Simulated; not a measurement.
# SrOs: a trial structure relaxed

The task: take a trial cell of SrOs to zero force and stress.

Computed with an electronic-structure code (DFT PBE, scalar-relativistic, plane waves, PAW, unless a step's input says otherwise).

## 1. The starting structure

It takes space group P6_3/mmc (No. 194, hexagonal). Conventional cell: a = 3.869 Å, b = 3.869 Å, c = 10.886 Å, α = 90.00°, β = 90.00°, γ = 120.00°. Sr (site symmetry -3m) has 6 Os at 3.52 Å and 6 Sr at 3.87 Å as nearest neighbours. Os (site symmetry -6m2) has 6 Sr at 3.52 Å and 6 Os at 3.87 Å as nearest neighbours.

As a file:

```cif
data_structure
_symmetry_space_group_name_H-M 'P 1'
_symmetry_Int_Tables_number 1
_cell_length_a 3.8686
_cell_length_b 3.8686
_cell_length_c 10.8856
_cell_angle_alpha 90.000
_cell_angle_beta 90.000
_cell_angle_gamma 120.000
_cell_volume 141.09
loop_
_atom_site_label
_atom_site_type_symbol
_atom_site_fract_x
_atom_site_fract_y
_atom_site_fract_z
_atom_site_occupancy
Sr1 Sr 0.00000 0.00000 0.00000 1
Sr2 Sr 0.00000 0.00000 0.50000 1
Os1 Os 0.66667 0.33333 0.75000 1
Os2 Os 0.33333 0.66667 0.25000 1
```

Recipe of the guess: close-packed layers stacked ABCB|A (P6_3/mmc, No. 194). Its size is a rough estimate.

## 2. The guess as it stands, on a coarse mesh

input.yaml reads:

```yaml
crystal:
  lattice:
    - [3.86860219, 0.0, 0.0]
    - [-1.93430109, 3.35030777, 0.0]
    - [0.0, 0.0, 10.8855624]
  atoms:
    - { symbol: Sr, position: [0.0, 0.0, 0.0] }
    - { symbol: Sr, position: [0.0, 0.0, 0.5] }
    - { symbol: Os, position: [0.66666667, 0.33333333, 0.75] }
    - { symbol: Os, position: [0.33333333, 0.66666667, 0.25] }
basis:
  ecutwfc: 420
kpoints:
  mp_grid: { grid: [6, 6, 2] }
hamiltonian:
  xc: pbe
scf:
  occupations: { method: gaussian, width: 0.1 }
  lower_state_search: "off"
output:
  forces: true
  stress: true
  eigenvalues: true
```

Launch:

```bash
$ dft run input.yaml --threads 1 --pin off --max-ram 2048MiB --backend cpu --events-out ev --progress --plain --runs-dir out
```

Standard output, cut to the lines that bear on the results:

```text
[...]
SCF converged after 7 iterations
Free energy (F): -29849.146783 eV
[...]
E sigma→0 (E₀):  -29849.129133 eV
Entropy (-TS):   -0.035300 eV (-8.825 meV/atom)
Fermi energy:    7.673257 eV
[...]
--- Forces (eV/Å), atoms counted from 1 ---
  atom   1  Sr    -0.00000000    -0.00000000     0.00000000
  atom   2  Sr     0.00000000    -0.00000000     0.00000000
  atom   3  Os     0.00000000    -0.00000000     0.00000000
  atom   4  Os    -0.00000000    -0.00000000     0.00000000
[...]
--- Stress (GPa, compression-positive) ---
      -10.198198       0.000000       0.000000
        0.000000     -10.198198       0.000000
        0.000000       0.000000     -15.757897
  P = ⅓ Tr σ = -12.0514 GPa (-120.514 kbar)
--- Band table (eV; the first three rows and the last of 14) ---
[...]
```

Wall time 3.1 s (1 thread of Arm Neoverse V1, shared host); peak memory 0.37 GiB.

Read-out: pressure -12.1 GPa, largest force 0.00 eV/Å, gap on this mesh none (metal). A cheap, loose relaxation comes first.

## 3. Rough relaxation on the coarse mesh

input.yaml: that of step 2 with these lines changed.

```diff
@@ -23 +23,6 @@
   eigenvalues: true
+relax:
+  adjacent_minimum: "off"
+  f_tol: 0.04
+  max_steps: 70
+  cell: { stress_tol: 0.4 }
```

Launch:

```bash
$ dft run input.yaml --threads 1 --pin off --max-ram 2048MiB --backend cpu --events-out ev --progress --plain --runs-dir out
```

Standard output:

```text
Warning: RAYON_NUM_THREADS=1 ignored (pool sized by the plan → 1); use --threads N
Engine: dft, aarch64-unknown-linux-gnu
Pseudopotentials: kind: paw
Pseudopotential: Sr, paw, valence charge 10, recommended cutoff 420 eV (normal), Sr.paw
Pseudopotential: Os, paw, valence charge 16, recommended cutoff 420 eV (normal), Os.paw
Functional definition: PBE
  parameter kappa = 0.804
  parameter beta = 0.06672455060314922
  exchange = pbe_x(kappa = kappa, mu = beta*pi^2/3)
  correlation = pbe_c(beta = beta)
Crystal: 4 atoms, lattice volume = 141.088 Å³
Basis set: ecut = 420 eV, 2761 PW (Γ), exchange–correlation on 54×54×150 points (8 copies of the dense FFT grid, shifted against one another)
Bands: 32, of which v1, the nominal top of the filled ones, is band 26 counted from 1 (25 counted from 0)
Symmetry: 24 space group operations
Space group: P63/mmc (ITA 194), of the structure as read, at distance tolerance 5.2e-5 Å
k-points: 14 of 72
Non-local potential: Sr, projectors of the file, l = 0: 3, l = 1: 2, l = 2: 2
Non-local potential: Os, projectors of the file, l = 0: 3, l = 1: 2, l = 2: 2, l = 3: 1
PAW form: soft (Blöchl's): semilocal exchange-correlation on the pseudo side does not see the compensation charge
PAW one-centre angular grid: Sr, 110 points (default); XC on 64 Gauss nodes
PAW one-centre angular grid: Os, 590 points (default); XC on 64 Gauss nodes
Initial density: superposition of atomic densities (neutral atoms: chi_scale 0, normalization atom), corrected by the library's trained network
Initial wavefunctions: pseudopotential atomic-orbital guess
Functional: x = pbe(κ = 0.804, μ = 0.2195149727645171), c = pbe(β = 0.06672455060314922)
SCF iter   1: F=—  HF=-29849.160020 eV  |F-HF|=—  |Δ(HF+E_count)|=         —  Δρ=5.72e-3  dr2=1.43e-1  ethr=1.77e-3  ⟨swp⟩=6.9  Hψ=2083  notcnv=0
preconditioner: auto → Kerker (q_TF=auto, 2.310 Å⁻¹)  [metal: Δε(μ)=0.040 eV  Ē_g=8.390 eV  σ=0.100 eV  W_gap=0.22  n_scr=38 (ndim 8)  ℏωp=17.7 eV  f_vac=0.000  D(μ)=6.85/eV (n_scr^D=52)]
SCF iter   2: F=—  HF=-29849.152674 eV  |F-HF|=—  |Δ(HF+E_count)|=   7.35e-3  Δρ=2.48e-3  dr2=3.87e-2  ethr=2.75e-4  ⟨swp⟩=1.3  Hψ=570  notcnv=0  defer=3
SCF iter   3: F=—  HF=-29849.147984 eV  |F-HF|=—  |Δ(HF+E_count)|=   4.69e-3  Δρ=8.09e-4  dr2=5.32e-3  ethr=7.44e-5  ⟨swp⟩=1.7  Hψ=476  notcnv=0  defer=3
SCF iter   4: F=—  HF=-29849.146741 eV  |F-HF|=—  |Δ(HF+E_count)|=   1.24e-3  Δρ=2.73e-4  dr2=1.80e-4  ethr=1.02e-5  ⟨swp⟩=2.0  Hψ=577  notcnv=0  defer=3
SCF iter   5: F=—  HF=-29849.146764 eV  |F-HF|=—  |Δ(HF+E_count)|=   2.35e-5  Δρ=7.00e-5  dr2=9.92e-6  ethr=3.46e-7  ⟨swp⟩=2.5  Hψ=644  notcnv=0  defer=3
SCF iter   6: F=—  HF=-29849.146783 eV  |F-HF|=—  |Δ(HF+E_count)|=   1.86e-5  Δρ=1.37e-5  dr2=4.37e-7  ethr=1.91e-8  ⟨swp⟩=2.0  Hψ=623  notcnv=0  defer=3
SCF iter   7: F=-29849.146783 eV  HF=-29849.146783 eV  |F-HF|=5.75e-9  |Δ(HF+E_count)|=   8.46e-8  Δρ=3.59e-6  dr2=1.84e-8  ethr=1.92e-10  ⟨swp⟩=9.0  Hψ=2216  notcnv=0
SCF 1 converged in 7 iterations: F = -29849.146783 eV  dr2 = 1.84e-8
relax step   1: F+E_penalty+E_count = -29849.14678310 eV  Δ(F+E_penalty+E_count) = +0.000e0 eV  max|allowed force component| = 8.095e-18 eV/Å  Δτ_max = 0.0000 Å  P = -12.051 GPa  Ω = 141.088 Å³  (7 SCF iters, dr2 threshold 1.00e-7 eV, accepted)
Crystal: 4 atoms, lattice volume = 126.312 Å³
Basis set: ecut = 420 eV, 2495 PW (Γ), exchange–correlation on 54×54×150 points (8 copies of the dense FFT grid, shifted against one another)
Initial density: handed on by an earlier stage of this run
Initial wavefunctions: those handed on with the density
iter 1 solved again at ethr=9.47e-4 eV; its pass at ethr=3.10e-3 eV (dr2=4.92e-1 eV) is discarded
SCF iter   1: F=—  HF=-29850.365537 eV  |F-HF|=—  |Δ(HF+E_count)|=         —  Δρ=1.23e-2  dr2=4.98e-1  ethr=9.47e-4  ⟨swp⟩=1.0  Hψ=2343  notcnv=0
preconditioner: auto → Kerker (q_TF=auto, 2.353 Å⁻¹)  [metal: Δε(μ)=0.013 eV  Ē_g=8.571 eV  σ=0.100 eV  W_gap=0.08  n_scr=36 (ndim 8)  ℏωp=18.7 eV  f_vac=0.000  D(μ)=5.62/eV (n_scr^D=50)]
SCF iter   2: F=—  HF=-29850.305451 eV  |F-HF|=—  |Δ(HF+E_count)|=   6.01e-2  Δρ=5.05e-3  dr2=9.60e-2  ethr=9.47e-4  ⟨swp⟩=1.5  Hψ=461  notcnv=0
SCF iter   3: F=—  HF=-29850.291396 eV  |F-HF|=—  |Δ(HF+E_count)|=   1.41e-2  Δρ=1.40e-3  dr2=5.30e-3  ethr=1.85e-4  ⟨swp⟩=2.0  Hψ=570  notcnv=0
SCF iter   4: F=—  HF=-29850.289726 eV  |F-HF|=—  |Δ(HF+E_count)|=   1.67e-3  Δρ=5.69e-4  dr2=7.35e-4  ethr=1.02e-5  ⟨swp⟩=2.1  Hψ=614  notcnv=0
SCF iter   5: F=—  HF=-29850.289671 eV  |F-HF|=—  |Δ(HF+E_count)|=   5.49e-5  Δρ=2.55e-4  dr2=1.50e-4  ethr=1.41e-6  ⟨swp⟩=2.1  Hψ=607  notcnv=0
SCF iter   6: F=—  HF=-29850.289654 eV  |F-HF|=—  |Δ(HF+E_count)|=   1.73e-5  Δρ=5.14e-5  dr2=5.81e-6  ethr=2.88e-7  ⟨swp⟩=2.0  Hψ=549  notcnv=0
SCF iter   7: F=-29850.289654 eV  HF=-29850.289653 eV  |F-HF|=2.18e-8  |Δ(HF+E_count)|=   3.37e-7  Δρ=7.51e-6  dr2=8.89e-8  ethr=7.69e-10  ⟨swp⟩=5.5  Hψ=2157  notcnv=0
SCF 2 converged in 7 iterations: F = -29850.289654 eV  dr2 = 8.89e-8
relax step   2: F+E_penalty+E_count = -29850.28965352 eV  Δ(F+E_penalty+E_count) = -1.143e0 eV  max|allowed force component| = 3.701e-17 eV/Å  Δτ_max = 0.0000 Å  P = -11.474 GPa  Ω = 126.312 Å³  energy of the carried Pulay correction = +1.107e-3 eV  (7 SCF iters, dr2 threshold 4.00e-7 eV, accepted)
Crystal: 4 atoms, lattice volume = 108.040 Å³
Basis set: ecut = 420 eV, 2103 PW (Γ), exchange–correlation on 54×54×150 points (8 copies of the dense FFT grid, shifted against one another)
iter 1 solved again at ethr=1.50e-3 eV; its pass at ethr=3.10e-3 eV (dr2=7.78e-1 eV) is discarded
SCF iter   1: F=—  HF=-29851.608282 eV  |F-HF|=—  |Δ(HF+E_count)|=         —  Δρ=1.70e-2  dr2=7.80e-1  ethr=1.50e-3  ⟨swp⟩=1.0  Hψ=2601  notcnv=0
preconditioner: auto → Kerker (q_TF=auto, 2.415 Å⁻¹)  [metal: Δε(μ)=0.002 eV  Ē_g=8.813 eV  σ=0.100 eV  W_gap=0.01  n_scr=36 (ndim 8)  ℏωp=20.2 eV  f_vac=0.000  D(μ)=4.45/eV (n_scr^D=38)]
SCF iter   2: F=—  HF=-29851.507480 eV  |F-HF|=—  |Δ(HF+E_count)|=   1.01e-1  Δρ=6.93e-3  dr2=1.49e-1  ethr=1.50e-3  ⟨swp⟩=1.6  Hψ=480  notcnv=0
SCF iter   3: F=—  HF=-29851.480865 eV  |F-HF|=—  |Δ(HF+E_count)|=   2.66e-2  Δρ=1.82e-3  dr2=1.09e-2  ethr=2.86e-4  ⟨swp⟩=2.0  Hψ=564  notcnv=0
SCF iter   4: F=—  HF=-29851.477537 eV  |F-HF|=—  |Δ(HF+E_count)|=   3.33e-3  Δρ=5.08e-4  dr2=4.57e-4  ethr=2.10e-5  ⟨swp⟩=2.0  Hψ=593  notcnv=0
SCF iter   5: F=—  HF=-29851.477420 eV  |F-HF|=—  |Δ(HF+E_count)|=   1.16e-4  Δρ=1.09e-4  dr2=2.01e-5  ethr=8.78e-7  ⟨swp⟩=2.0  Hψ=606  notcnv=0
SCF iter   6: F=—  HF=-29851.477411 eV  |F-HF|=—  |Δ(HF+E_count)|=   9.56e-6  Δρ=2.50e-5  dr2=7.34e-7  ethr=3.86e-8  ⟨swp⟩=2.0  Hψ=580  notcnv=0
SCF iter   7: F=-29851.477411 eV  HF=-29851.477411 eV  |F-HF|=6.47e-9  |Δ(HF+E_count)|=   4.56e-7  Δρ=6.90e-6  dr2=6.79e-8  ethr=7.69e-10  ⟨swp⟩=8.0  Hψ=2075  notcnv=0
SCF 3 converged in 7 iterations: F = -29851.477411 eV  dr2 = 6.79e-8
relax step   3: F+E_penalty+E_count = -29851.47741123 eV  Δ(F+E_penalty+E_count) = -1.188e0 eV  max|allowed force component| = 6.245e-17 eV/Å  Δτ_max = 0.0000 Å  P = -8.683 GPa  Ω = 108.040 Å³  energy of the carried Pulay correction = +2.694e-3 eV  (7 SCF iters, dr2 threshold 4.00e-7 eV, accepted)
[... 12 lines left out ...]
relax step   4: F+E_penalty+E_count = -29852.08864141 eV  Δ(F+E_penalty+E_count) = -6.112e-1 eV  max|allowed force component| = 7.170e-17 eV/Å  Δτ_max = 0.0000 Å  P = -4.048 GPa  Ω = 94.750 Å³  energy of the carried Pulay correction = +4.038e-3 eV  (7 SCF iters, dr2 threshold 4.00e-7 eV, accepted)
[... 12 lines left out ...]
relax step   5: F+E_penalty+E_count = -29852.32374619 eV  Δ(F+E_penalty+E_count) = -2.351e-1 eV  max|allowed force component| = 9.252e-17 eV/Å  Δτ_max = 0.0000 Å  P = +0.310 GPa  Ω = 85.989 Å³  energy of the carried Pulay correction = +5.058e-3 eV  (7 SCF iters, dr2 threshold 4.00e-7 eV, accepted)
[... 11 lines left out ...]
relax step   6: F+E_penalty+E_count = -29852.33902153 eV  Δ(F+E_penalty+E_count) = -1.528e-2 eV  max|allowed force component| = 5.320e-17 eV/Å  Δτ_max = 0.0000 Å  P = +0.527 GPa  Ω = 84.686 Å³  energy of the carried Pulay correction = +5.242e-3 eV  (6 SCF iters, dr2 threshold 4.00e-7 eV, accepted)
[... 11 lines left out ...]
relax step   7: F+E_penalty+E_count = -29852.33967201 eV  Δ(F+E_penalty+E_count) = -6.505e-4 eV  max|allowed force component| = 9.946e-17 eV/Å  Δτ_max = 0.0000 Å  P = -0.202 GPa  Ω = 85.380 Å³  energy of the carried Pulay correction = +5.165e-3 eV  (6 SCF iters, dr2 threshold 4.00e-7 eV, accepted)
Basis set: ecut = 420 eV, 1641 PW (Γ), exchange–correlation on 48×48×144 points (8 copies of the dense FFT grid, shifted against one another)
Initial wavefunctions: pseudopotential atomic-orbital guess (no wavefunctions were taken with the density)
iter 1 solved again at ethr=1.42e-6 eV; its pass at ethr=3.10e-3 eV (dr2=7.36e-4 eV) is discarded
SCF iter   1: F=—  HF=-29852.335231 eV  |F-HF|=—  |Δ(HF+E_count)|=         —  Δρ=5.02e-4  dr2=2.63e-5  ethr=1.42e-6  ⟨swp⟩=3.0  Hψ=3248  notcnv=0
preconditioner: auto → Kerker (q_TF=auto, 2.512 Å⁻¹)  [metal: Δε(μ)=0.016 eV  Ē_g=9.338 eV  σ=0.100 eV  W_gap=0.09  n_scr=24 (ndim 8)  ℏωp=22.7 eV  f_vac=0.000  D(μ)=4.70/eV (n_scr^D=52)]
SCF iter   2: F=—  HF=-29852.335241 eV  |F-HF|=—  |Δ(HF+E_count)|=   1.05e-5  Δρ=2.62e-4  dr2=6.84e-6  ethr=5.06e-8  ⟨swp⟩=2.4  Hψ=714  notcnv=0
SCF iter   3: F=—  HF=-29852.335229 eV  |F-HF|=—  |Δ(HF+E_count)|=   1.18e-5  Δρ=9.70e-6  dr2=5.61e-8  ethr=1.32e-8  ⟨swp⟩=2.0  Hψ=781  notcnv=0
SCF iter   4: F=—  HF=-29852.335245 eV  |F-HF|=—  |Δ(HF+E_count)|=   1.53e-5  Δρ=3.00e-6  dr2=5.56e-9  ethr=1.08e-10  ⟨swp⟩=1.7  Hψ=477  notcnv=0
iter 5 did not close the SCF: its close was put off for the readings that it lacked (scf_convergence_deferred on its scf_iter line)
SCF iter   5: F=-29852.335245 eV  HF=-29852.335245 eV  |F-HF|=1.20e-10  |Δ(HF+E_count)|=  3.60e-10  Δρ=5.45e-7  dr2=2.96e-10  ethr=1.07e-11  ⟨swp⟩=2.2  Hψ=553  notcnv=0
SCF iter   6: F=-29852.335245 eV  HF=-29852.335245 eV  |F-HF|=7.28e-12  |Δ(HF+E_count)|=  6.91e-11  Δρ=1.08e-7  dr2=2.68e-11  ethr=1.00e-12  ⟨swp⟩=2.9  Hψ=1515  notcnv=0
SCF 8 converged in 6 iterations: F = -29852.335245 eV  dr2 = 2.68e-11
relax step   8: F+E_penalty+E_count = -29852.33524457 eV  Δ(F+E_penalty+E_count) = +4.427e-3 eV  max|allowed force component| = 6.476e-17 eV/Å  Δτ_max = 0.0000 Å  P = -0.212 GPa  Ω = 85.380 Å³  stress off target by 2.56e-1 GPa  SCF on the basis re-selected at this cell (its energy is not comparable with the rows above)  (6 SCF iters)
basis re-selected at this cell: Δ(F+E_penalty+E_count) = +4.427e-3 eV, ΔP = -0.010 GPa vs the last step (what re-selecting the basis moved, of the pressure what is left beyond the Pulay correction that the steps carried, after the strain that the cell walked since its last selection, with what the two solves' SCF thresholds leave and, on support functions, any second-order correction that the steps lacked; it is no measure of the basis error at this ecutwfc). The dense FFT grid was sized anew with the basis: this SCF ran on 24×24×72 points, the steps before it on 27×27×75, so part of this shift can come from that change (see relax.cell in the input reference). This SCF's stress stands 2.56e-1 GPa from its target on what of the cell is left free (relax.cell.stress_tol is 4.00e-1 GPa) and its largest allowed force component is 6.48e-17 eV/Å (relax.f_tol is 4.00e-2 eV/Å): within both
SCF converged after 6 iterations
Free energy (F): -29852.335245 eV
Harris-Foulkes:  -29852.335245 eV  (|F-HF|=7.28e-12)
Internal energy: -29852.311761 eV  (E = F + TS)
E sigma→0 (E₀):  -29852.323503 eV
Entropy (-TS):   -0.023483 eV (-5.871 meV/atom)
Fermi energy:    15.011966 eV
--- Per-component energies (eV) ---
  E_band       = -478.897440
  E_kinetic    = 1622.778537
  E_local      = -3704.405747  (includes V_loc(G=0)·N_el)
  E_nonlocal   = 400.522386
  E_hartree    = 1296.508720
  E_xc         = -879.645425
  E_vxc        = -891.630543  (∫ρ·V_xc dr)
  E_paw        = -23412.248117  (= ΣΔE_a)
  E_vpaw       = -499.179431  (= ΣTr[D̂ρ^β])
  E_aug_tail   = -0.000122  (compensation charges beyond the density's cutoff)
  E_ewald      = -5175.821993
  E_smearing   = -0.023483  (= −TS)
  E_closure    = -0.000000  (closes the sum)
  Σ components = -29852.335245   (vs F -29852.335245, Δ=0.00e0)
--- Forces (eV/Å), atoms counted from 1 ---
  atom   1  Sr     0.00000000    -0.00000000     0.00000000
  atom   2  Sr    -0.00000000    -0.00000000     0.00000000
  atom   3  Os    -0.00000000     0.00000000    -0.00000000
  atom   4  Os     0.00000000    -0.00000000     0.00000000
  max |Σ_I F_I| component: 3.70e-17 eV/Å
--- Stress (GPa, compression-positive) ---
       -0.189913      -0.000000      -0.000000
       -0.000000      -0.189913       0.000000
       -0.000000       0.000000      -0.255887
  P = ⅓ Tr σ = -0.2119 GPa (-2.119 kbar)
--- Band table (eV; the first three rows and the last of 14) ---
  k-point 0: bands = ["-70.1522", "-70.1522", "-29.5661", "-29.5661", "-29.5661", "-29.5661", "-29.4106", "-29.4086", "-20.2964", "-20.2856", "-2.3779", "-2.2243", "-1.3598", "-1.3598", "-1.3587", "-1.3587", "8.8282", "10.0490", "12.1301", "12.8060", "13.8322", "13.8902", "13.8902", "13.9998", "13.9998", "15.0038", "15.0038", "15.3746", "15.3746", "16.4211", "17.0891", "17.6788"]
  k-point 1: bands = ["-70.1522", "-70.1522", "-29.5661", "-29.5661", "-29.5661", "-29.5661", "-29.4096", "-29.4096", "-20.2910", "-20.2910", "-2.3022", "-2.3022", "-1.3593", "-1.3593", "-1.3593", "-1.3593", "9.3722", "9.3722", "12.3178", "12.3178", "13.9436", "13.9436", "13.9436", "13.9436", "15.1762", "15.1762", "15.1762", "15.1762", "15.2957", "15.2957", "17.3808", "17.3808"]
  k-point 2: bands = ["-70.1503", "-70.1503", "-29.6074", "-29.6073", "-29.5765", "-29.5764", "-29.4047", "-29.4031", "-20.2028", "-20.1948", "-2.2423", "-2.1273", "-1.9972", "-1.9850", "-1.4932", "-1.4898", "9.6327", "10.6828", "12.7087", "13.1242", "13.3011", "13.6266", "13.7837", "14.3687", "14.4128", "14.5210", "14.9265", "15.1233", "15.2051", "16.9930", "17.1630", "17.9505"]
  k-point 13: bands = ["-70.1437", "-70.1437", "-29.6820", "-29.6820", "-29.6805", "-29.6805", "-29.3841", "-29.3841", "-19.8572", "-19.8572", "-2.9833", "-2.9833", "-2.9560", "-2.9560", "-1.7516", "-1.7516", "12.6090", "12.6090", "13.1176", "13.1176", "13.2248", "13.2248", "13.6502", "13.6502", "13.9190", "13.9190", "16.8416", "16.8416", "17.7892", "17.7892", "17.9877", "17.9877"]
--- Relaxed structure (7 steps of the walk, 7 accepted, 1 SCFs on fresh bases) ---
  F+E_penalty+E_count = -29852.33524457 eV   max|allowed force component| = 6.476e-17 eV/Å   (the final SCF, on the basis selected at the relaxed cell)
  cell:  # Å, volume = 85.3796 Å³
    - [3.144988155430737, -2.346790458869338e-9, 0.0]
    - [-1.572494075682988, 2.723639638377576, 0.0]
    - [0.0, 0.0, 9.967476499501831]
  atoms:
    - { symbol: Sr, position: [-7.202836675705312e-34, -3.4221637225118165e-34, -1.6817105707653432e-36] }
    - { symbol: Sr, position: [-7.243893098233816e-34, -3.338331190564204e-34, 0.5] }
    - { symbol: Os, position: [0.6666666666666665, 0.33333333333333337, 0.7500000000000001] }
    - { symbol: Os, position: [0.3333333333333333, 0.6666666666666667, 0.25] }
```

It took 26 s on 1 thread of Arm Neoverse V1, shared host; peak memory 0.39 GiB.

Relaxation path:

| step | energy from step 1 (eV/cell) | largest force component (eV/Å) | pressure (GPa) | volume (Å³) |
| --- | --- | --- | --- | --- |
| 1 | 0.0000 | 0.0000 | -12.05 | 141.09 |
| 2 | -1.1429 | 0.0000 | -11.47 | 126.31 |
| 3 | -2.3306 | 0.0000 | -8.68 | 108.04 |
| 4 | -2.9419 | 0.0000 | -4.05 | 94.75 |
| 5 | -3.1770 | 0.0000 | 0.31 | 85.99 |
| 6 | -3.1922 | 0.0000 | 0.53 | 84.69 |
| 7 | -3.1929 | 0.0000 | -0.20 | 85.38 |
| 8 | -3.1885 | 0.0000 | -0.21 | 85.38 |

Step 1 is the start. Step 8 repeats the geometry before it on a plane-wave basis chosen anew for that cell, so its energy need not be comparable with the rows above.

|  | before | after | change |
| --- | --- | --- | --- |
| a (Å) | 3.869 | 3.145 | -18.7 % |
| b (Å) | 3.869 | 3.145 | -18.7 % |
| c (Å) | 10.886 | 9.967 | -8.4 % |
| volume (Å³/atom) | 35.27 | 21.34 | -39.5 % |
| shortest distance (Å) | 3.521 | 3.083 | -12.4 % |
| space group (0.01 Å) | P6_3/mmc | P6_3/mmc | same |

Forces and stress were held to the start's 24 operations: a distortion of lower symmetry was not tested.

## 4. Spin check on a coarse mesh

input.yaml reads:

```yaml
crystal:
  lattice:
    - [3.1449881554, 0.0, 0.0]
    - [-1.5724940777, 2.7236396372, 0.0]
    - [0.0, 0.0, 9.9674764995]
  atoms:
    - { symbol: Sr, position: [0.0, 0.0, 0.0] }
    - { symbol: Sr, position: [0.0, 0.0, 0.5] }
    - { symbol: Os, position: [0.6666666667, 0.3333333333, 0.75], spin: 1.0 }
    - { symbol: Os, position: [0.3333333333, 0.6666666667, 0.25], spin: 1.0 }
basis:
  ecutwfc: 420
kpoints:
  mp_grid: { grid: [6, 6, 2] }
hamiltonian:
  xc: pbe
scf:
  occupations: { method: gaussian, width: 0.1 }
  lower_state_search: "off"
output:
  forces: true
  stress: true
  eigenvalues: true
  populations: true
magnetization:
  spin_polarized: true
```

Launch:

```bash
$ dft run input.yaml --threads 1 --pin off --max-ram 2048MiB --backend cpu --events-out ev --progress --plain --runs-dir out
```

Standard output, cut to the lines that bear on the results:

```text
[...]
SCF converged after 19 iterations
Magnetization: 0.0000 μB (26.0000 up, 26.0000 down)
Absolute magnetization: 0.0000 μB (∫|ρ↑−ρ↓|, with the PAW one-centre terms)
Spin contamination: 0.0000 ħ² per cell (⟨S²⟩ above its minimum at these occupations)
[...]
       -0.189891       0.000000       0.000000
        0.000000      -0.189891       0.000000
        0.000000       0.000000      -0.255916
  P = ⅓ Tr σ = -0.2119 GPa (-2.119 kbar)
--- Band table (eV; the first three rows and the last of 28) ---
[...]
--- Löwdin populations: 4 sites ---
  site symbol       q [e]    m [muB]
     0     Sr      8.6699     0.0000
     1     Sr      8.6699     0.0000
     2     Os     16.6252    -0.0000
     3     Os     16.6252    -0.0000
  spilling = 0.027112 (of n_electrons = 52.000000)
```

Run time: 10 s. Hardware: 1 thread of Arm Neoverse V1, shared host; peak memory 0.36 GiB.

By site:

```
atom  Löwdin electrons
 Sr1              8.67
 Sr2              8.67
 Os3             16.63
 Os4             16.63
```

The Löwdin counts miss 1.41 of the 52 electrons, which the atomic orbitals do not span, so they are no charges.

The same cell is solved with trial moments on Os. The largest site moment that stays is 0.00 μB and the cell's total 0.00 μB. The workflow keeps spin only above 0.25 μB on a site, so the next run goes without spin.

(Continued in part 2 of 3.)
